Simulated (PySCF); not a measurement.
# C₃H₄Cl₂Si: core binding energies at several levels of theory, part 2 of 4

PySCF 2.14.0. Atoms count from 0. The steps go on from the part before.

## 5. Core holes by ΔSCF: PBE0, X2C

What the job is given:

```
{"job": {"kind": "xps", "xc": "PBE0"}, "charge": 0, "multiplicity": 1}
C      1.596635     0.456481    -0.052115
C      0.426407    -0.088724     0.143638
C     -0.767669    -0.601609     0.316464
Si    -2.287391     0.186943    -0.389115
Cl    -3.329457    -1.224322    -1.473925
Cl    -1.751188     1.744553    -1.617852
H      1.997066     1.195525     0.648749
H      2.203882     0.188009    -0.922008
H     -0.877914    -1.531346     0.891778
H     -3.212474     0.706222     0.647648
```

With the program's defaults for keys left out, this is: delta-SCF UKS PBE0, pcX-2 on the ionised atom, pcseg-1 elsewhere, spin-free X2C.

The log of the run:

```text
ground state, core basis on atom 0 (C), 147 functions
  cycle   1  E = -1329.10684340  |g| = 4.01e-01
  cycle   2  E = -1329.09492638  |g| = 4.51e-01
  cycle   3  E = -1329.15359708  |g| = 7.28e-02
  cycle   4  E = -1329.15491021  |g| = 3.18e-02
  cycle   5  E = -1329.15517910  |g| = 6.86e-03
  cycle   6  E = -1329.15519153  |g| = 1.20e-03
  cycle   7  E = -1329.15519078  |g| = 6.48e-04
  cycle   8  E = -1329.15519110  |g| = 1.55e-04
  E(ground) = -1329.15524065 Eh
hole in C 1s of atom 0
  cycle   1  E = -1317.90836972  |g| = 1.51e+00
  cycle   2  E = -1317.17141749  |g| = 1.78e+00
  cycle   3  E = -1318.34242304  |g| = 4.97e-01
  cycle   4  E = -1318.41453473  |g| = 3.59e-01
  cycle   5  E = -1318.48107576  |g| = 5.74e-02
  cycle   6  E = -1318.48253421  |g| = 1.60e-02
  cycle   7  E = -1318.48271462  |g| = 4.07e-03
  cycle   8  E = -1318.48273718  |g| = 2.08e-03
  cycle   9  E = -1318.48274605  |g| = 1.14e-03
  cycle  10  E = -1318.48275104  |g| = 6.72e-04
  cycle  11  E = -1318.48275097  |g| = 2.32e-04
  E(ion) = -1318.48279319 Eh   <S^2> = 0.7713   hole on atom = 1.000   binding energy = 290.412 eV
ground state, core basis on atom 1 (C), 147 functions
  cycle   1  E = -1329.15739452  |g| = 6.08e-02
  cycle   2  E = -1329.15719533  |g| = 3.51e-02
  cycle   3  E = -1329.15724641  |g| = 3.20e-02
  cycle   4  E = -1329.15750667  |g| = 8.37e-04
  cycle   5  E = -1329.15750783  |g| = 3.30e-04
  E(ground) = -1329.15759278 Eh
hole in C 1s of atom 1
  cycle   1  E = -1317.88185295  |g| = 1.52e+00
  cycle   2  E = -1315.35879621  |g| = 2.51e+00
  cycle   3  E = -1318.29767929  |g| = 4.75e-01
  cycle   4  E = -1318.41824448  |g| = 2.86e-01
  cycle   5  E = -1318.46303298  |g| = 9.57e-02
  cycle   6  E = -1318.46722018  |g| = 2.87e-02
  cycle   7  E = -1318.46774288  |g| = 1.57e-02
  cycle   8  E = -1318.46802628  |g| = 6.58e-03
  cycle   9  E = -1318.46816575  |g| = 4.65e-03
  cycle  10  E = -1318.46828886  |g| = 2.14e-03
  cycle  11  E = -1318.46830008  |g| = 7.18e-04
  cycle  12  E = -1318.46829927  |g| = 1.23e-04
  E(ion) = -1318.46841711 Eh   <S^2> = 0.8293   hole on atom = 1.000   binding energy = 290.867 eV
ground state, core basis on atom 2 (C), 147 functions
  cycle   1  E = -1329.15640534  |g| = 6.03e-02
  cycle   2  E = -1329.15620703  |g| = 3.44e-02
  cycle   3  E = -1329.15623131  |g| = 3.27e-02
  cycle   4  E = -1329.15651061  |g| = 1.47e-03
  cycle   5  E = -1329.15651301  |g| = 4.53e-04
  E(ground) = -1329.15650600 Eh
hole in C 1s of atom 2
  cycle   1  E = -1317.90730072  |g| = 1.52e+00
  cycle   2  E = -1317.17441228  |g| = 1.82e+00
  cycle   3  E = -1318.38552486  |g| = 4.38e-01
  cycle   4  E = -1318.45114257  |g| = 2.55e-01
  cycle   5  E = -1318.48629749  |g| = 6.67e-02
  cycle   6  E = -1318.48817698  |g| = 1.74e-02
  cycle   7  E = -1318.48836390  |g| = 3.65e-03
  cycle   8  E = -1318.48838585  |g| = 2.16e-03
  cycle   9  E = -1318.48839348  |g| = 1.19e-03
  cycle  10  E = -1318.48839698  |g| = 4.90e-04
  E(ion) = -1318.48840279 Eh   <S^2> = 0.7717   hole on atom = 1.000   binding energy = 290.294 eV
ground state, core basis on atom 3 (Si), 158 functions
  cycle   1  E = -1329.22642153  |g| = 2.11e-01
  cycle   2  E = -1329.22640183  |g| = 4.48e-02
  cycle   3  E = -1329.22640879  |g| = 3.98e-02
  cycle   4  E = -1329.22679805  |g| = 4.88e-03
  cycle   5  E = -1329.22680272  |g| = 1.70e-03
  cycle   6  E = -1329.22680550  |g| = 1.33e-04
  E(ground) = -1329.22684083 Eh
hole in Si 1s of atom 3
  cycle   1  E = -1260.28855495  |g| = 4.39e+00
  cycle   2  E = -1260.11308039  |g| = 2.23e+00
  cycle   3  E = -1260.55408043  |g| = 1.14e+00
  cycle   4  E = -1261.27383490  |g| = 4.19e-01
  cycle   5  E = -1261.35529678  |g| = 1.94e-01
  cycle   6  E = -1261.37496049  |g| = 3.63e-02
  cycle   7  E = -1261.37552634  |g| = 1.84e-02
  cycle   8  E = -1261.37569592  |g| = 2.78e-03
  cycle   9  E = -1261.37569819  |g| = 7.63e-04
  cycle  10  E = -1261.37569981  |g| = 2.77e-04
  E(ion) = -1261.37569545 Eh   <S^2> = 0.7519   hole on atom = 1.000   binding energy = 1846.324 eV
hole in Si 2p of atom 3
  cycle   1  E = -1324.90768233  |g| = 1.24e+00
  cycle   2  E = -1324.55095221  |g| = 1.30e+00
  cycle   3  E = -1325.14026602  |g| = 4.18e-01
  cycle   4  E = -1325.23889444  |g| = 1.25e-01
  cycle   5  E = -1325.24524757  |g| = 6.61e-02
  cycle   6  E = -1325.24760619  |g| = 8.15e-03
  cycle   7  E = -1325.24763667  |g| = 4.02e-03
  cycle   8  E = -1325.24764525  |g| = 8.11e-04
  cycle   9  E = -1325.24764530  |g| = 3.53e-04
  E(ion) = -1325.24762710 Eh   <S^2> = 0.7529   hole on atom = 1.003   binding energy = 108.280 eV
  2p3/2 = 108.134 eV   2p1/2 = 108.758 eV
ground state, core basis on atom 4 (Cl), 158 functions
  cycle   1  E = -1329.33947577  |g| = 3.24e-01
  cycle   2  E = -1329.33958674  |g| = 3.26e-02
  cycle   3  E = -1329.33956539  |g| = 2.52e-02
  cycle   4  E = -1329.33970344  |g| = 8.38e-03
  cycle   5  E = -1329.33972040  |g| = 2.35e-03
  cycle   6  E = -1329.33972285  |g| = 2.50e-04
  E(ground) = -1329.33958260 Eh
hole in Cl 1s of atom 4
  cycle   1  E = -1224.24668497  |g| = 5.51e+00
  cycle   2  E = -1224.85016160  |g| = 2.01e+00
  cycle   3  E = -1225.32510429  |g| = 6.11e-01
  cycle   4  E = -1225.45517059  |g| = 2.75e-01
  cycle   5  E = -1225.49510088  |g| = 1.10e-01
  cycle   6  E = -1225.50131841  |g| = 1.92e-02
  cycle   7  E = -1225.50149546  |g| = 7.48e-03
  cycle   8  E = -1225.50152271  |g| = 3.22e-03
  cycle   9  E = -1225.50152915  |g| = 5.42e-04
  cycle  10  E = -1225.50152881  |g| = 1.49e-04
  E(ion) = -1225.50135660 Eh   <S^2> = 0.7512   hole on atom = 1.000   binding energy = 2825.582 eV
hole in Cl 2p of atom 4
  cycle   1  E = -1321.29762043  |g| = 1.66e+00
  cycle   2  E = -1321.40684294  |g| = 1.13e+00
  cycle   3  E = -1321.73507969  |g| = 2.17e-01
  cycle   4  E = -1321.75377200  |g| = 1.42e-01
  cycle   5  E = -1321.76508096  |g| = 3.84e-02
  cycle   6  E = -1321.76581825  |g| = 9.30e-03
  cycle   7  E = -1321.76586154  |g| = 2.52e-03
  cycle   8  E = -1321.76586401  |g| = 1.19e-03
  cycle   9  E = -1321.76586377  |g| = 3.52e-04
  E(ion) = -1321.76569064 Eh   <S^2> = 0.7524   hole on atom = 1.001   binding energy = 206.096 eV
  2p3/2 = 205.455 eV   2p1/2 = 207.101 eV
```

Run time: 61 s. Hardware: 1 thread of Arm Neoverse V1, shared host; peak memory 0.67 GiB.

The holes in one table. −ε is the ground-state orbital energy:

| hole | stands for | environment | ΔSCF (eV; 2p as the shell's mean) | −ε (eV) | ⟨S²⟩ |
| --- | --- | --- | --- | --- | --- |
| C1s on C0 | C0 | terminal carbon of a cumulated C=C=C unit | 290.41 | 279.1 | 0.771 |
| C1s on C1 | C1 | central carbon of an allene | 290.87 | 279.8 | 0.829 |
| C1s on C2 | C2 | terminal carbon of a cumulated C=C=C unit | 290.29 | 279.1 | 0.772 |
| Si1s on Si3 | Si3 | silicon bonded to C, 2 Cl, H | 1846.32 | 1808.9 | 0.752 |
| Si2p on Si3 | Si3 | silicon bonded to C, 2 Cl, H | 108.34 | 101.6 | 0.753 |
| Cl1s on Cl4 | Cl4, Cl5 | chlorine bonded to Si | 2825.58 | 2777.2 | 0.751 |
| Cl2p on Cl4 | Cl4, Cl5 | chlorine bonded to Si | 206.00 | 197.7 | 0.752 |

Each hole run stands for the others of its class of like atoms.

With the spin-orbit splitting: Si3 2p3/2 108.13, 2p1/2 108.76 eV; Cl4 2p3/2 205.46, 2p1/2 207.10 eV. The table gives each 2p level as the mean over the whole 2p shell (two parts 2p3/2, one part 2p1/2), which differs a little from the single hole in the log.

## 6. X-ray photoelectron lines: PBE, X2C

The job, as its differences from that of step 5:

```diff
@@ -1,2 +1,2 @@
-{"job": {"kind": "xps", "xc": "PBE0"}, "charge": 0, "multiplicity": 1}
+{"job": {"kind": "xps", "xc": "PBE"}, "charge": 0, "multiplicity": 1}
 C      1.596635     0.456481    -0.052115
```

With the program's defaults for keys left out, this is: delta-SCF UKS PBE, pcX-2 on the ionised atom, pcseg-1 elsewhere, spin-free X2C.

The log of the run:

```text
ground state, core basis on atom 0 (C), 147 functions
  cycle   1  E = -1328.98268821  |g| = 5.00e-01
  cycle   2  E = -1328.89727047  |g| = 7.28e-01
  cycle   3  E = -1329.04871312  |g| = 1.38e-01
  cycle   4  E = -1329.05388457  |g| = 6.07e-02
  cycle   5  E = -1329.05489892  |g| = 1.52e-02
  cycle   6  E = -1329.05495785  |g| = 4.63e-03
  cycle   7  E = -1329.05496934  |g| = 1.97e-03
  cycle   8  E = -1329.05496700  |g| = 5.12e-04
  cycle   9  E = -1329.05496452  |g| = 1.11e-04
  E(ground) = -1329.05495450 Eh
hole in C 1s of atom 0
  cycle   1  E = -1317.82325289  |g| = 1.52e+00
  cycle   2  E = -1314.87790677  |g| = 2.53e+00
  cycle   3  E = -1317.85432659  |g| = 8.64e-01
  cycle   4  E = -1318.19597031  |g| = 6.34e-01
  cycle   5  E = -1318.36413696  |g| = 2.36e-01
  cycle   6  E = -1318.39124705  |g| = 1.08e-01
  cycle   7  E = -1318.39752256  |g| = 3.40e-02
  cycle   8  E = -1318.39808942  |g| = 1.08e-02
  cycle   9  E = -1318.39816368  |g| = 2.28e-03
  cycle  10  E = -1318.39816914  |g| = 6.45e-04
  cycle  11  E = -1318.39816841  |g| = 2.51e-04
  E(ion) = -1318.39815528 Eh   <S^2> = 0.7651   hole on atom = 1.000   binding energy = 289.986 eV
ground state, core basis on atom 1 (C), 147 functions
  cycle   1  E = -1329.05687605  |g| = 7.56e-02
  cycle   2  E = -1329.05598257  |g| = 6.38e-02
  cycle   3  E = -1329.05591825  |g| = 6.58e-02
  cycle   4  E = -1329.05704733  |g| = 4.13e-03
  cycle   5  E = -1329.05705270  |g| = 1.03e-03
  cycle   6  E = -1329.05705267  |g| = 5.14e-04
  cycle   7  E = -1329.05705300  |g| = 8.38e-05
  E(ground) = -1329.05708669 Eh
hole in C 1s of atom 1
  cycle   1  E = -1317.80088778  |g| = 1.53e+00
  cycle   2  E = -1311.78468852  |g| = 2.95e+00
  cycle   3  E = -1317.59034044  |g| = 9.97e-01
  cycle   4  E = -1318.30881212  |g| = 3.88e-01
  cycle   5  E = -1318.28873680  |g| = 4.09e-01
  cycle   6  E = -1318.37076050  |g| = 1.57e-01
  cycle   7  E = -1318.38440764  |g| = 2.57e-02
  cycle   8  E = -1318.38474657  |g| = 8.30e-03
  cycle   9  E = -1318.38479940  |g| = 3.13e-03
  cycle  10  E = -1318.38480665  |g| = 1.50e-03
  cycle  11  E = -1318.38481302  |g| = 8.34e-04
  cycle  12  E = -1318.38481407  |g| = 2.90e-04
  E(ion) = -1318.38488486 Eh   <S^2> = 0.7910   hole on atom = 1.000   binding energy = 290.405 eV
ground state, core basis on atom 2 (C), 147 functions
  cycle   1  E = -1329.05568165  |g| = 7.46e-02
  cycle   2  E = -1329.05488219  |g| = 5.93e-02
  cycle   3  E = -1329.05455719  |g| = 6.77e-02
  cycle   4  E = -1329.05581723  |g| = 5.47e-03
  cycle   5  E = -1329.05582698  |g| = 1.59e-03
  cycle   6  E = -1329.05582624  |g| = 3.75e-04
  E(ground) = -1329.05574551 Eh
hole in C 1s of atom 2
  cycle   1  E = -1317.82064662  |g| = 1.53e+00
  cycle   2  E = -1316.08353795  |g| = 2.35e+00
  cycle   3  E = -1318.12698995  |g| = 6.82e-01
  cycle   4  E = -1318.21714842  |g| = 5.63e-01
  cycle   5  E = -1318.39022481  |g| = 1.60e-01
  cycle   6  E = -1318.40065481  |g| = 5.83e-02
  cycle   7  E = -1318.40260500  |g| = 9.34e-03
  cycle   8  E = -1318.40265905  |g| = 2.86e-03
  cycle   9  E = -1318.40266540  |g| = 8.52e-04
  cycle  10  E = -1318.40266588  |g| = 4.83e-04
  E(ion) = -1318.40260828 Eh   <S^2> = 0.7659   hole on atom = 1.000   binding energy = 289.887 eV
ground state, core basis on atom 3 (Si), 158 functions
  cycle   1  E = -1329.12614084  |g| = 2.70e-01
  cycle   2  E = -1329.12558264  |g| = 7.22e-02
  cycle   3  E = -1329.12453321  |g| = 8.82e-02
  cycle   4  E = -1329.12650979  |g| = 2.33e-02
  cycle   5  E = -1329.12665563  |g| = 7.19e-03
  cycle   6  E = -1329.12666902  |g| = 6.42e-04
  cycle   7  E = -1329.12666769  |g| = 1.99e-04
  E(ground) = -1329.12664987 Eh
hole in Si 1s of atom 3
  cycle   1  E = -1260.22679874  |g| = 4.42e+00
  cycle   2  E = -1258.43929770  |g| = 3.04e+00
  cycle   3  E = -1257.36308587  |g| = 2.32e+00
  cycle   4  E = -1260.86449880  |g| = 8.86e-01
  cycle   5  E = -1261.09511485  |g| = 6.34e-01
  cycle   6  E = -1261.30747488  |g| = 1.61e-01
  cycle   7  E = -1261.31406830  |g| = 1.31e-01
  cycle   8  E = -1261.32367859  |g| = 2.40e-02
  cycle   9  E = -1261.32397015  |g| = 9.83e-03
  cycle  10  E = -1261.32403166  |g| = 2.68e-03
  cycle  11  E = -1261.32403536  |g| = 6.26e-04
  cycle  12  E = -1261.32403796  |g| = 1.28e-04
  E(ion) = -1261.32397098 Eh   <S^2> = 0.7515   hole on atom = 1.000   binding energy = 1845.005 eV
hole in Si 2p of atom 3
  cycle   1  E = -1324.82179088  |g| = 1.25e+00
  cycle   2  E = -1323.55039146  |g| = 1.92e+00
  cycle   3  E = -1324.86479699  |g| = 6.86e-01
  cycle   4  E = -1325.10235192  |g| = 3.29e-01
  cycle   5  E = -1325.14723321  |g| = 1.80e-01
  cycle   6  E = -1325.16444204  |g| = 4.23e-02
  cycle   7  E = -1325.16529511  |g| = 2.07e-02
  cycle   8  E = -1325.16551132  |g| = 3.63e-03
  cycle   9  E = -1325.16551729  |g| = 1.75e-03
  cycle  10  E = -1325.16551899  |g| = 4.14e-04
  E(ion) = -1325.16543502 Eh   <S^2> = 0.7518   hole on atom = 1.002   binding energy = 107.790 eV
  2p3/2 = 107.652 eV   2p1/2 = 108.284 eV
ground state, core basis on atom 4 (Cl), 158 functions
  cycle   1  E = -1329.24044131  |g| = 4.13e-01
  cycle   2  E = -1329.24033170  |g| = 5.63e-02
  cycle   3  E = -1329.23943121  |g| = 7.11e-02
  cycle   4  E = -1329.24065803  |g| = 2.81e-02
  cycle   5  E = -1329.24086824  |g| = 8.60e-03
  cycle   6  E = -1329.24088658  |g| = 1.21e-03
  cycle   7  E = -1329.24088772  |g| = 2.96e-04
  E(ground) = -1329.24065717 Eh
hole in Cl 1s of atom 4
  cycle   1  E = -1224.19335508  |g| = 5.56e+00
  cycle   2  E = -1223.01249885  |g| = 2.72e+00
  cycle   3  E = -1208.34603881  |g| = 3.30e+00
  cycle   4  E = -1225.35835120  |g| = 3.74e-01
  cycle   5  E = -1225.27093103  |g| = 5.69e-01
  cycle   6  E = -1225.43896691  |g| = 1.74e-01
  cycle   7  E = -1225.45643219  |g| = 5.99e-02
  cycle   8  E = -1225.45817078  |g| = 1.99e-02
  cycle   9  E = -1225.45837404  |g| = 8.34e-03
  cycle  10  E = -1225.45840816  |g| = 3.36e-03
  cycle  11  E = -1225.45841157  |g| = 8.99e-04
  cycle  12  E = -1225.45841284  |g| = 1.40e-04
  E(ion) = -1225.45815117 Eh   <S^2> = 0.7509   hole on atom = 1.000   binding energy = 2824.066 eV
hole in Cl 2p of atom 4
  cycle   1  E = -1321.21182676  |g| = 1.67e+00
  cycle   2  E = -1319.67033599  |g| = 1.88e+00
  cycle   3  E = -1320.68024477  |g| = 1.25e+00
  cycle   4  E = -1321.61287568  |g| = 3.39e-01
  cycle   5  E = -1321.63837044  |g| = 2.83e-01
  cycle   6  E = -1321.68053629  |g| = 8.08e-02
  cycle   7  E = -1321.68312788  |g| = 4.76e-02
  cycle   8  E = -1321.68430894  |g| = 8.23e-03
  cycle   9  E = -1321.68434836  |g| = 1.61e-03
  cycle  10  E = -1321.68434959  |g| = 5.45e-04
  cycle  11  E = -1321.68435051  |g| = 1.16e-04
  E(ion) = -1321.68408582 Eh   <S^2> = 0.7514   hole on atom = 1.001   binding energy = 205.625 eV
  2p3/2 = 204.958 eV   2p1/2 = 206.618 eV
```

Run time: 26 s. Hardware: 1 thread of Arm Neoverse V1, shared host; peak memory 0.6 GiB.

The holes in one table. −ε is the ground-state orbital energy:

| hole | stands for | environment | ΔSCF (eV; 2p as the shell's mean) | −ε (eV) | ⟨S²⟩ |
| --- | --- | --- | --- | --- | --- |
| C1s on C0 | C0 | terminal carbon of a cumulated C=C=C unit | 289.99 | 269.7 | 0.765 |
| C1s on C1 | C1 | central carbon of an allene | 290.41 | 270.4 | 0.791 |
| C1s on C2 | C2 | terminal carbon of a cumulated C=C=C unit | 289.89 | 269.8 | 0.766 |
| Si1s on Si3 | Si3 | silicon bonded to C, 2 Cl, H | 1845.00 | 1785.5 | 0.751 |
| Si2p on Si3 | Si3 | silicon bonded to C, 2 Cl, H | 107.86 | 95.9 | 0.752 |
| Cl1s on Cl4 | Cl4, Cl5 | chlorine bonded to Si | 2824.07 | 2748.6 | 0.751 |
| Cl2p on Cl4 | Cl4, Cl5 | chlorine bonded to Si | 205.51 | 190.3 | 0.751 |

Each hole run stands for the others of its class of like atoms.

With the spin-orbit splitting: Si3 2p3/2 107.65, 2p1/2 108.28 eV; Cl4 2p3/2 204.96, 2p1/2 206.62 eV. The table gives each 2p level as the mean over the whole 2p shell (two parts 2p3/2, one part 2p1/2), which differs a little from the single hole in the log.

(Continued in part 3 of 4.)
